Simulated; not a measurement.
# TiGe4Mo: properties of a relaxed candidate, part 2 of 3

Aim: for this structure of TiGe4Mo, see whether it has a gap, which orbitals make up the states near it and how charge is shared, tighten the relaxation and compute its phonons.

DFT PBE, scalar-relativistic, plane waves, PAW. Earlier steps stand in the parts before.

### Step 3. Relaxing to 0.001 eV/Å, on the response runs' mesh and smearing

Contents of input.yaml:

```yaml
crystal:
  lattice:
    - [0.0, 4.3498099174, 4.4061783177]
    - [2.4737085726, 0.0, 4.4061783177]
    - [2.4737085726, 4.3498099174, 0.0]
  atoms:
    - { symbol: Ti, position: [0.0, 0.0, 0.0] }
    - { symbol: Ge, position: [0.3410550821, 0.6589449179, 0.3410550821] }
    - { symbol: Ge, position: [0.6589449179, 0.3410550821, 0.6589449179] }
    - { symbol: Ge, position: [0.4141273733, 0.0858726267, 0.4141273733] }
    - { symbol: Ge, position: [0.0858726267, 0.4141273733, 0.0858726267] }
    - { symbol: Mo, position: [0.75, 0.75, 0.75] }
basis:
  ecutwfc: 420
kpoints:
  mp_grid: { grid: [10, 10, 10] }
hamiltonian:
  xc: pbe
scf:
  occupations: { method: fermi_dirac, width: 0.15 }
output:
  forces: true
  stress: true
  eigenvalues: true
  write_density: true
  write_potential: true
  elf: true
  volumetric_format: npy
relax:
  adjacent_minimum: "off"
  f_tol: 0.001
  max_steps: 60
  cell: { stress_tol: 0.01 }
```

Command:

```sh
> dft run input.yaml --threads 1 --pin off --max-ram 2560MiB --backend cpu --events-out ev --progress --plain --runs-dir out
```

The log of the run:

```text
Warning: RAYON_NUM_THREADS=1 ignored (pool sized by the plan → 1); use --threads N
band count auto-derived: 51 (N_el = 82.0; filled up to band 41; 50 by the electrons, moments and atoms)
Engine: dft, aarch64-unknown-linux-gnu
Pseudopotentials: kind: paw
Pseudopotential: Ti, paw, valence charge 12, recommended cutoff 420 eV (normal), Ti.paw
Pseudopotential: Ge, paw, valence charge 14, recommended cutoff 420 eV (normal), Ge.paw
Pseudopotential: Mo, paw, valence charge 14, recommended cutoff 420 eV (normal), Mo.paw
Functional definition: PBE
  parameter kappa = 0.804
  parameter beta = 0.06672455060314922
  exchange = pbe_x(kappa = kappa, mu = beta*pi^2/3)
  correlation = pbe_c(beta = beta)
Crystal: 6 atoms, lattice volume = 94.822 Å³
Basis set: ecut = 420 eV, 1885 PW (Γ), exchange–correlation on 90×72×72 points (8 copies of the dense FFT grid, shifted against one another)
Bands: 51, of which v1, the nominal top of the filled ones, is band 41 counted from 1 (40 counted from 0)
Symmetry: 4 space group operations
Space group: F222 (ITA 22), of the structure as read, at distance tolerance 4.6e-5 Å
k-points: 171 of 1000 (time reversal used)
Non-local potential: Ti, projectors of the file, l = 0: 3, l = 1: 2, l = 2: 3, l = 3: 1
Non-local potential: Ge, projectors of the file, l = 0: 2, l = 1: 2, l = 2: 3, l = 3: 1
Non-local potential: Mo, projectors of the file, l = 0: 3, l = 1: 2, l = 2: 2, l = 3: 1
PAW form: soft (Blöchl's): semilocal exchange-correlation on the pseudo side does not see the compensation charge
PAW one-centre angular grid: Ti, 590 points (default); XC on 64 Gauss nodes
PAW one-centre angular grid: Ge, 590 points (default); XC on 64 Gauss nodes
PAW one-centre angular grid: Mo, 590 points (default); XC on 64 Gauss nodes
Initial density: superposition of atomic densities (neutral atoms: chi_scale 0, normalization atom), corrected by the library's trained network
Initial wavefunctions: pseudopotential atomic-orbital guess
Functional: x = pbe(κ = 0.804, μ = 0.2195149727645171), c = pbe(β = 0.06672455060314922)
SCF iter   1: F=—  HF=-24637.186448 eV  |F-HF|=—  |Δ(HF+E_count)|=         —  Δρ=6.07e-3  dr2=4.24e-2  ethr=1.77e-3  ⟨swp⟩=5.8  Hψ=28952  notcnv=0
preconditioner: auto → Kerker (q_TF=auto, 2.663 Å⁻¹)  [metal: Δε(μ)=0.002 eV  Ē_g=19.312 eV  σ=0.150 eV  W_gap=0.00  n_scr=34 (ndim 8)  ℏωp=31.0 eV  f_vac=0.000  D(μ)=2.94/eV (n_scr^D=16)]
SCF iter   2: F=—  HF=-24637.185323 eV  |F-HF|=—  |Δ(HF+E_count)|=   1.12e-3  Δρ=3.28e-3  dr2=1.21e-2  ethr=5.17e-5  ⟨swp⟩=1.2  Hψ=10134  notcnv=0
SCF iter   3: F=—  HF=-24637.184740 eV  |F-HF|=—  |Δ(HF+E_count)|=   5.83e-4  Δρ=4.60e-4  dr2=2.40e-4  ethr=1.47e-5  ⟨swp⟩=2.0  Hψ=9576  notcnv=0
SCF iter   4: F=—  HF=-24637.184722 eV  |F-HF|=—  |Δ(HF+E_count)|=   1.85e-5  Δρ=1.39e-4  dr2=1.56e-5  ethr=2.93e-7  ⟨swp⟩=2.0  Hψ=14349  notcnv=0
SCF iter   5: F=—  HF=-24637.184711 eV  |F-HF|=—  |Δ(HF+E_count)|=   1.04e-5  Δρ=5.97e-5  dr2=2.50e-6  ethr=1.91e-8  ⟨swp⟩=2.0  Hψ=13688  notcnv=0
SCF iter   6: F=—  HF=-24637.184711 eV  |F-HF|=—  |Δ(HF+E_count)|=   3.69e-8  Δρ=1.17e-5  dr2=1.84e-7  ethr=3.05e-9  ⟨swp⟩=2.4  Hψ=13138  notcnv=0
SCF iter   7: F=-24637.184711 eV  HF=-24637.184711 eV  |F-HF|=5.36e-9  |Δ(HF+E_count)|=   1.89e-8  Δρ=3.39e-6  dr2=1.40e-8  ethr=1.22e-10  ⟨swp⟩=7.5  Hψ=46960  notcnv=0
SCF 1 converged in 7 iterations: F = -24637.184711 eV  dr2 = 1.40e-8
relax step   1: F+E_penalty+E_count = -24637.18471114 eV  Δ(F+E_penalty+E_count) = +0.000e0 eV  max|allowed force component| = 4.786e-2 eV/Å  Δτ_max = 0.0000 Å  P = +0.202 GPa  Ω = 94.822 Å³  (7 SCF iters, dr2 threshold 1.00e-7 eV, accepted)
Crystal: 6 atoms, lattice volume = 94.862 Å³
Basis set: ecut = 420 eV, 1881 PW (Γ), exchange–correlation on 90×72×72 points (8 copies of the dense FFT grid, shifted against one another)
Initial density: handed on by an earlier stage of this run
Initial wavefunctions: those handed on with the density
iter 1 solved again at ethr=3.44e-7 eV; its pass at ethr=3.10e-3 eV (dr2=2.82e-4 eV) is discarded
SCF iter   1: F=—  HF=-24637.186102 eV  |F-HF|=—  |Δ(HF+E_count)|=         —  Δρ=6.87e-4  dr2=3.45e-4  ethr=3.44e-7  ⟨swp⟩=2.4  Hψ=36046  notcnv=0
preconditioner: auto → Kerker (q_TF=auto, 2.663 Å⁻¹)  [metal: Δε(μ)=0.004 eV  Ē_g=19.350 eV  σ=0.150 eV  W_gap=0.01  n_scr=34 (ndim 8)  ℏωp=31.0 eV  f_vac=0.000  D(μ)=2.97/eV (n_scr^D=16)]
SCF iter   2: F=—  HF=-24637.186052 eV  |F-HF|=—  |Δ(HF+E_count)|=   5.04e-5  Δρ=3.85e-4  dr2=1.24e-4  ethr=3.44e-7  ⟨swp⟩=1.0  Hψ=8722  notcnv=0
SCF iter   3: F=—  HF=-24637.186028 eV  |F-HF|=—  |Δ(HF+E_count)|=   2.41e-5  Δρ=6.37e-5  dr2=4.44e-6  ethr=1.51e-7  ⟨swp⟩=2.3  Hψ=13422  notcnv=0
iter 4 did not close the SCF: its close was put off for the readings that it lacked (scf_convergence_deferred on its scf_iter line)
SCF iter   4: F=-24637.186026 eV  HF=-24637.186027 eV  |F-HF|=5.66e-7  |Δ(HF+E_count)|=   7.57e-7  Δρ=1.82e-5  dr2=2.00e-7  ethr=5.41e-9  ⟨swp⟩=2.0  Hψ=14347  notcnv=0
iter 5 did not close the SCF: its close was put off for the readings that it lacked (scf_convergence_deferred on its scf_iter line)
SCF iter   5: F=-24637.186027 eV  HF=-24637.186027 eV  |F-HF|=1.91e-8  |Δ(HF+E_count)|=   2.32e-7  Δρ=7.66e-6  dr2=4.03e-8  ethr=2.44e-10  ⟨swp⟩=2.0  Hψ=14363  notcnv=0
SCF iter   6: F=-24637.186027 eV  HF=-24637.186027 eV  |F-HF|=1.89e-9  |Δ(HF+E_count)|=   2.26e-9  Δρ=1.75e-6  dr2=3.78e-9  ethr=4.92e-11  ⟨swp⟩=5.0  Hψ=46337  notcnv=0
SCF 2 converged in 6 iterations: F = -24637.186027 eV  dr2 = 3.78e-9
relax step   2: F+E_penalty+E_count = -24637.18602683 eV  Δ(F+E_penalty+E_count) = -1.316e-3 eV  max|allowed force component| = 1.808e-2 eV/Å  Δτ_max = 0.0069 Å  P = +0.038 GPa  Ω = 94.862 Å³  energy of the carried Pulay correction = -9.686e-6 eV  (6 SCF iters, dr2 threshold 6.00e-7 eV, accepted)
Crystal: 6 atoms, lattice volume = 94.874 Å³
iter 1 solved again at ethr=1.37e-7 eV; its pass at ethr=3.10e-3 eV (dr2=1.12e-4 eV) is discarded
SCF iter   1: F=—  HF=-24637.186193 eV  |F-HF|=—  |Δ(HF+E_count)|=         —  Δρ=3.77e-4  dr2=1.24e-4  ethr=1.37e-7  ⟨swp⟩=2.0  Hψ=35109  notcnv=0
preconditioner: auto → Kerker (q_TF=auto, 2.663 Å⁻¹)  [metal: Δε(μ)=0.001 eV  Ē_g=19.347 eV  σ=0.150 eV  W_gap=0.00  n_scr=34 (ndim 8)  ℏωp=31.0 eV  f_vac=0.000  D(μ)=2.99/eV (n_scr^D=16)]
SCF iter   2: F=—  HF=-24637.186179 eV  |F-HF|=—  |Δ(HF+E_count)|=   1.43e-5  Δρ=2.08e-4  dr2=4.54e-5  ethr=1.37e-7  ⟨swp⟩=1.0  Hψ=8721  notcnv=0
SCF iter   3: F=—  HF=-24637.186169 eV  |F-HF|=—  |Δ(HF+E_count)|=   9.98e-6  Δρ=3.67e-5  dr2=1.80e-6  ethr=5.54e-8  ⟨swp⟩=2.4  Hψ=12319  notcnv=0
SCF iter   4: F=—  HF=-24637.186169 eV  |F-HF|=—  |Δ(HF+E_count)|=   2.93e-7  Δρ=1.15e-5  dr2=9.01e-8  ethr=2.20e-9  ⟨swp⟩=2.0  Hψ=14362  notcnv=0
iter 5 did not close the SCF: its close was put off for the readings that it lacked (scf_convergence_deferred on its scf_iter line)
SCF iter   5: F=-24637.186169 eV  HF=-24637.186169 eV  |F-HF|=4.42e-9  |Δ(HF+E_count)|=   1.02e-7  Δρ=4.45e-6  dr2=1.39e-8  ethr=1.10e-10  ⟨swp⟩=2.0  Hψ=14364  notcnv=0
SCF iter   6: F=-24637.186169 eV  HF=-24637.186169 eV  |F-HF|=6.62e-10  |Δ(HF+E_count)|=   1.10e-9  Δρ=1.12e-6  dr2=1.48e-9  ethr=1.69e-11  ⟨swp⟩=4.7  Hψ=46078  notcnv=0
SCF 3 converged in 6 iterations: F = -24637.186169 eV  dr2 = 1.48e-9
relax step   3: F+E_penalty+E_count = -24637.18616865 eV  Δ(F+E_penalty+E_count) = -1.418e-4 eV  max|allowed force component| = 4.309e-3 eV/Å  Δτ_max = 0.0039 Å  P = +0.008 GPa  Ω = 94.874 Å³  energy of the carried Pulay correction = -1.251e-5 eV  (6 SCF iters, dr2 threshold 2.04e-8 eV, accepted)
[... 12 lines left out ...]
relax step   4: F+E_penalty+E_count = -24637.18615500 eV  Δ(F+E_penalty+E_count) = +1.364e-5 eV  max|allowed force component| = 8.528e-3 eV/Å  Δτ_max = 0.0012 Å  P = -0.018 GPa  Ω = 94.897 Å³  energy of the carried Pulay correction = -1.826e-5 eV  (6 SCF iters, dr2 threshold 3.91e-9 eV, rejected (line search))
[... 12 lines left out ...]
relax step   5: F+E_penalty+E_count = -24637.18617191 eV  Δ(F+E_penalty+E_count) = -3.264e-6 eV  max|allowed force component| = 1.355e-4 eV/Å  Δτ_max = 0.0003 Å  P = +0.000 GPa  Ω = 94.882 Å³  energy of the carried Pulay correction = -1.445e-5 eV  (8 SCF iters, accepted)
Initial wavefunctions: pseudopotential atomic-orbital guess (no wavefunctions were taken with the density)
iter 1 solved again at ethr=2.02e-8 eV; its pass at ethr=3.10e-3 eV (dr2=1.65e-5 eV) is discarded
SCF iter   1: F=—  HF=-24637.185969 eV  |F-HF|=—  |Δ(HF+E_count)|=         —  Δρ=2.82e-4  dr2=1.55e-6  ethr=2.02e-8  ⟨swp⟩=3.1  Hψ=48535  notcnv=0
SCF iter   2: F=—  HF=-24637.186127 eV  |F-HF|=—  |Δ(HF+E_count)|=   1.58e-4  Δρ=1.43e-4  dr2=4.00e-7  ethr=1.89e-9  ⟨swp⟩=1.0  Hψ=8721  notcnv=0
SCF iter   3: F=—  HF=-24637.186182 eV  |F-HF|=—  |Δ(HF+E_count)|=   5.44e-5  Δρ=3.42e-7  dr2=8.70e-11  ethr=4.88e-10  ⟨swp⟩=1.0  Hψ=8721  notcnv=0
SCF iter   4: F=—  HF=-24637.186182 eV  |F-HF|=—  |Δ(HF+E_count)|=  4.00e-10  Δρ=1.22e-7  dr2=9.68e-12  ethr=1.00e-12  ⟨swp⟩=2.0  Hψ=14888  notcnv=0
SCF iter   5: F=—  HF=-24637.186182 eV  |F-HF|=—  |Δ(HF+E_count)|=    0.00e0  Δρ=5.13e-8  dr2=3.22e-12  ethr=1.00e-12  ⟨swp⟩=1.0  Hψ=8721  notcnv=0
iter 6 did not close the SCF: its close was put off for the readings that it lacked (scf_convergence_deferred on its scf_iter line)
SCF iter   6: F=-24637.186182 eV  HF=-24637.186182 eV  |F-HF|=3.64e-12  |Δ(HF+E_count)|=  7.28e-12  Δρ=1.59e-8  dr2=4.06e-13  ethr=1.00e-12  ⟨swp⟩=1.0  Hψ=8721  notcnv=0
iter 7 did not close the SCF: its close was put off for the readings that it lacked (scf_convergence_deferred on its scf_iter line)
SCF iter   7: F=-24637.186182 eV  HF=-24637.186182 eV  |F-HF|=3.64e-12  |Δ(HF+E_count)|=  7.28e-12  Δρ=3.24e-9  dr2=6.99e-15  ethr=1.00e-12  ⟨swp⟩=1.0  Hψ=8721  notcnv=0
iter 8 did not close the SCF: its close was put off for the readings that it lacked (scf_convergence_deferred on its scf_iter line)
SCF iter   8: F=-24637.186182 eV  HF=-24637.186182 eV  |F-HF|=3.64e-12  |Δ(HF+E_count)|=  7.28e-12  Δρ=7.10e-10  dr2=5.64e-16  ethr=1.00e-12  ⟨swp⟩=1.0  Hψ=8721  notcnv=0
iter 9 did not close the SCF: its close was put off for the readings that it lacked (scf_convergence_deferred on its scf_iter line)
SCF iter   9: F=-24637.186182 eV  HF=-24637.186182 eV  |F-HF|=0.00e0  |Δ(HF+E_count)|=  3.64e-12  Δρ=2.59e-10  dr2=5.76e-17  ethr=1.00e-12  ⟨swp⟩=1.0  Hψ=8721  notcnv=0
SCF iter  10: F=-24637.186182 eV  HF=-24637.186182 eV  |F-HF|=7.28e-12  |Δ(HF+E_count)|=    0.00e0  Δρ=1.04e-10  dr2=1.33e-17  ethr=1.00e-12  ⟨swp⟩=1.0  Hψ=18127  notcnv=0
SCF 6 converged in 10 iterations: F = -24637.186182 eV  dr2 = 1.33e-17
relax step   6: F+E_penalty+E_count = -24637.18618174 eV  Δ(F+E_penalty+E_count) = -9.826e-6 eV  max|allowed force component| = 1.409e-4 eV/Å  Δτ_max = 0.0000 Å  P = +0.000 GPa  Ω = 94.882 Å³  stress off target by 2.34e-3 GPa  SCF on the basis re-selected at this cell (its energy is not comparable with the rows above)  (10 SCF iters)
basis re-selected at this cell: Δ(F+E_penalty+E_count) = -9.826e-6 eV, ΔP = -0.000 GPa vs the last step (what re-selecting the basis moved, of the pressure what is left beyond the Pulay correction that the steps carried, after the strain that the cell walked since its last selection, with what the two solves' SCF thresholds leave and, on support functions, any second-order correction that the steps lacked; it is no measure of the basis error at this ecutwfc). This SCF's stress stands 2.34e-3 GPa from its target on what of the cell is left free (relax.cell.stress_tol is 1.00e-2 GPa) and its largest allowed force component is 1.41e-4 eV/Å (relax.f_tol is 1.00e-3 eV/Å): within both
SCF converged after 10 iterations
Free energy (F): -24637.186182 eV
Harris-Foulkes:  -24637.186182 eV  (|F-HF|=7.28e-12)
Internal energy: -24636.968795 eV  (E = F + TS)
E sigma→0 (E₀):  -24637.077488 eV
Entropy (-TS):   -0.217386 eV (-36.231 meV/atom)
Fermi energy:    15.286823 eV
--- Per-component energies (eV) ---
  E_band       = -506.424572
  E_kinetic    = 1164.553747
  E_local      = -9570.037727  (includes V_loc(G=0)·N_el)
  E_nonlocal   = 1825.613356
  E_hartree    = 4126.681587
  E_xc         = -587.070062
  E_vxc        = -614.792602  (∫ρ·V_xc dr)
  E_paw        = -12328.055683  (= ΣΔE_a)
  E_vpaw       = -1565.125843  (= ΣTr[D̂ρ^β])
  E_aug_tail   = 0.001321  (compensation charges beyond the density's cutoff)
  E_ewald      = -9268.655335
  E_smearing   = -0.217386  (= −TS)
  E_closure    = -0.000000  (closes the sum)
  Σ components = -24637.186182   (vs F -24637.186182, Δ=0.00e0)
--- Forces (eV/Å), atoms counted from 1 ---
  atom   1  Ti    -0.00000000     0.00000000     0.00000000
  atom   2  Ge     0.00000000     0.00014088    -0.00000000
  atom   3  Ge     0.00000000    -0.00014088     0.00000000
  atom   4  Ge    -0.00000000     0.00005323     0.00000000
  atom   5  Ge     0.00000000    -0.00005323     0.00000000
  atom   6  Mo    -0.00000000    -0.00000000     0.00000000
  max |Σ_I F_I| component: 1.12e-16 eV/Å
--- Stress (GPa, compression-positive) ---
        0.001925      -0.000000       0.000000
       -0.000000       0.001205       0.000000
        0.000000       0.000000      -0.002336
  P = ⅓ Tr σ = 0.0003 GPa (0.003 kbar)
--- Band table (eV; the first three rows and the last of 171) ---
  k-point 0: bands = ["-45.7494", "-41.6812", "-19.9238", "-19.8507", "-19.8401", "-18.0243", "-18.0020", "-17.9336", "-9.6030", "-9.5759", "-9.5324", "-9.5263", "-9.4918", "-9.4869", "-9.4855", "-9.4835", "-9.4550", "-9.4541", "-9.4528", "-9.4267", "-9.4255", "-9.4152", "-9.4075", "-9.4030", "-9.3838", "-9.3770", "-9.3665", "-9.3281", "1.9611", "7.2239", "7.7079", "9.6423", "9.8648", "9.9322", "11.0324", "12.3825", "12.4647", "12.6550", "12.9112", "13.3909", "13.6657", "16.1001", "16.8886", "17.3140", "17.7044", "18.0522", "18.0820", "18.1314", "18.2999", "18.4666", "18.8201"]
  k-point 1: bands = ["-45.7494", "-41.6812", "-19.9241", "-19.8507", "-19.8404", "-18.0244", "-18.0023", "-17.9339", "-9.6029", "-9.5781", "-9.5279", "-9.5250", "-9.4977", "-9.4943", "-9.4812", "-9.4768", "-9.4627", "-9.4550", "-9.4468", "-9.4271", "-9.4249", "-9.4168", "-9.4062", "-9.4009", "-9.3857", "-9.3727", "-9.3677", "-9.3301", "2.0605", "7.1240", "7.5209", "9.0127", "10.0284", "10.5528", "11.1579", "12.1142", "12.4233", "12.8257", "13.0080", "13.4071", "13.6346", "16.0229", "16.8977", "17.2485", "17.5082", "17.6014", "17.8625", "18.1591", "18.6347", "19.0044", "19.2689"]
  k-point 2: bands = ["-45.7494", "-41.6812", "-19.9247", "-19.8507", "-19.8412", "-18.0244", "-18.0030", "-17.9344", "-9.6018", "-9.5814", "-9.5286", "-9.5207", "-9.5027", "-9.4989", "-9.4774", "-9.4753", "-9.4671", "-9.4534", "-9.4431", "-9.4301", "-9.4214", "-9.4163", "-9.4076", "-9.3952", "-9.3868", "-9.3713", "-9.3654", "-9.3355", "2.3530", "6.8587", "7.0152", "8.5494", "10.1342", "10.8790", "11.5065", "11.8861", "12.6445", "12.8442", "13.2334", "13.4738", "13.8366", "15.8021", "16.7981", "16.9633", "17.2383", "17.3504", "17.6366", "18.1908", "18.9729", "19.3575", "19.8929"]
  k-point 170: bands = ["-45.7493", "-41.6811", "-19.9285", "-19.8491", "-19.8424", "-18.0239", "-18.0087", "-17.9348", "-9.5895", "-9.5849", "-9.5352", "-9.5343", "-9.4849", "-9.4767", "-9.4671", "-9.4590", "-9.4547", "-9.4504", "-9.4493", "-9.4287", "-9.4220", "-9.4122", "-9.3980", "-9.3929", "-9.3928", "-9.3853", "-9.3774", "-9.3700", "3.7737", "3.8427", "8.6131", "8.6495", "9.9614", "9.9935", "11.4879", "11.8888", "12.6080", "13.3580", "13.5579", "13.8429", "15.0978", "15.3259", "17.5164", "17.5815", "17.6235", "17.6552", "18.1021", "18.1904", "18.2904", "18.3126", "18.6863"]
--- Relaxed structure (5 steps of the walk, 4 accepted, 1 SCFs on fresh bases) ---
  F+E_penalty+E_count = -24637.18618174 eV   max|allowed force component| = 1.409e-4 eV/Å   (the final SCF, on the basis selected at the relaxed cell)
  cell:  # Å, volume = 94.8818 Å³
    - [-1.6516959557304923e-19, 4.336109588679309, 4.416054925699965]
    - [2.4775257398769943, 4.325033510392866e-19, 4.416054925699965]
    - [2.4775257398769943, 4.336109588679309, -5.196995321234951e-19]
  atoms:
    - { symbol: Ti, position: [-5.568936460915314e-34, -2.735917837958966e-34, 3.4658176098489483e-34] }
    - { symbol: Ge, position: [0.34001331528933226, 0.6599866847106677, 0.3400133152893323] }
    - { symbol: Ge, position: [0.6599866847106678, 0.3400133152893322, 0.6599866847106677] }
    - { symbol: Ge, position: [0.4153516346776745, 0.0846483653223255, 0.41535163467767444] }
    - { symbol: Ge, position: [0.08464836532232542, 0.41535163467767455, 0.08464836532232545] }
    - { symbol: Mo, position: [0.75, 0.7500000000000002, 0.7499999999999999] }
```

It took 18 min on 1 thread of Arm Neoverse N1, shared host; peak memory 0.85 GiB.

The steps of the relaxation:

```csv
step,E - E(step 1) (eV/cell),largest force component (eV/Å),pressure (GPa),volume (Å³)
1,0.0000,0.0479,0.20,94.82
2,-0.0013,0.0181,0.04,94.86
3,-0.0015,0.0043,0.01,94.87
4,-0.0014,0.0085,-0.02,94.90
5,-0.0015,0.0001,0.00,94.88
6,-0.0015,0.0001,0.00,94.88
```

Step 1 is the start. Step 6 repeats the geometry before it on a plane-wave basis chosen anew for that cell, so its energy need not be comparable with the rows above. Step 4 was tried and not accepted.

Lengths and angles in the start's conventional setting:

|  | before | after | change |
| --- | --- | --- | --- |
| a (Å) | 4.947 | 4.955 | +0.2 % |
| b (Å) | 8.700 | 8.672 | -0.3 % |
| c (Å) | 8.812 | 8.832 | +0.2 % |
| volume (Å³/atom) | 15.80 | 15.81 | +0.1 % |
| shortest distance (Å) | 2.605 | 2.615 | +0.4 % |
| space group (0.01 Å) | F222 | F222 | same |

Forces and stress were held to the start's 4 operations: a distortion of lower symmetry was not tested.

Axes a, b and c in the maps are those of this run's conventional cell (a, b, c = 4.955, 8.672, 8.832 Å).

Density in a lattice plane of the grid's cell (edges 8.67 and 8.83 Å, at 0.000 of the third edge), which holds Ti and Ge.

Ten even steps from '0' (0.12 e/Å³) to '9' (47.69 e/Å³):
```
100000001000000010000000
000000000000000000000000
000000000000000000000000
000000000000000000000000
000000000000000000000000
000000000000000000000000
000000000000000000000000
000000000000000000000000
000010000000100000001000
000492000001210000029400
000010000000100000001000
000000000000000000000000
000000000000000000000000
000000000000000000000000
000000000000000000000000
000000000000000000000000
000000000000000000000000
000000000000000000000000
100000001000000010000000
210000029400000492000001
```
Columns run along the first of these edges and rows up along the second, over one cell in 24 and 20 even steps from the bottom left corner. Atoms in the plane (fractional): Ti at (0.00, 0.00), Ti at (0.50, 0.50), Ge at (0.34, 0.00), Ge at (0.84, 0.50), Ge at (0.16, 0.50), Ge at (0.66, 0.00).

ELF in the same plane.

Values, 12 rows by 12 columns:
```
0.48 0.14 0.33 0.46 0.34 0.36 0.21 0.36 0.33 0.46 0.33 0.14
0.29 0.45 0.36 0.26 0.43 0.31 0.11 0.31 0.43 0.26 0.36 0.45
0.33 0.44 0.37 0.21 0.37 0.44 0.33 0.44 0.38 0.21 0.37 0.44
0.11 0.31 0.43 0.26 0.36 0.45 0.29 0.45 0.36 0.26 0.43 0.31
0.21 0.36 0.34 0.46 0.33 0.14 0.48 0.14 0.33 0.47 0.33 0.36
0.45 0.25 0.04 0.37 0.31 0.51 0.00 0.51 0.31 0.37 0.04 0.25
0.21 0.36 0.33 0.46 0.33 0.14 0.48 0.14 0.33 0.46 0.34 0.36
0.11 0.31 0.43 0.26 0.36 0.45 0.29 0.45 0.36 0.26 0.43 0.31
0.33 0.44 0.38 0.21 0.37 0.44 0.33 0.44 0.37 0.21 0.37 0.44
0.29 0.45 0.36 0.26 0.43 0.31 0.11 0.31 0.43 0.26 0.36 0.45
0.48 0.14 0.33 0.47 0.33 0.36 0.21 0.36 0.34 0.46 0.33 0.14
0.00 0.51 0.31 0.37 0.04 0.25 0.45 0.25 0.04 0.37 0.31 0.51
```
Columns run along the first of these edges and rows up along the second, over one cell in 12 and 12 even steps from the bottom left corner. Atoms in the plane (fractional): Ti at (0.00, 0.00), Ti at (0.50, 0.50), Ge at (0.34, 0.00), Ge at (0.84, 0.50), Ge at (0.16, 0.50), Ge at (0.66, 0.00).

Both are smooth fields of the valence electrons: close to the nuclei they are not physical.

The highest ELF values outside the cores: 0.59 beside Ge, off the lines to its neighbours, 1.2 Å from Ge; 0.59 between the atoms, 1.4 Å from Ge; 0.53 on the Ge–Mo line, 1.2 Å from Ge.

(Part 2 of 3 ends here.)
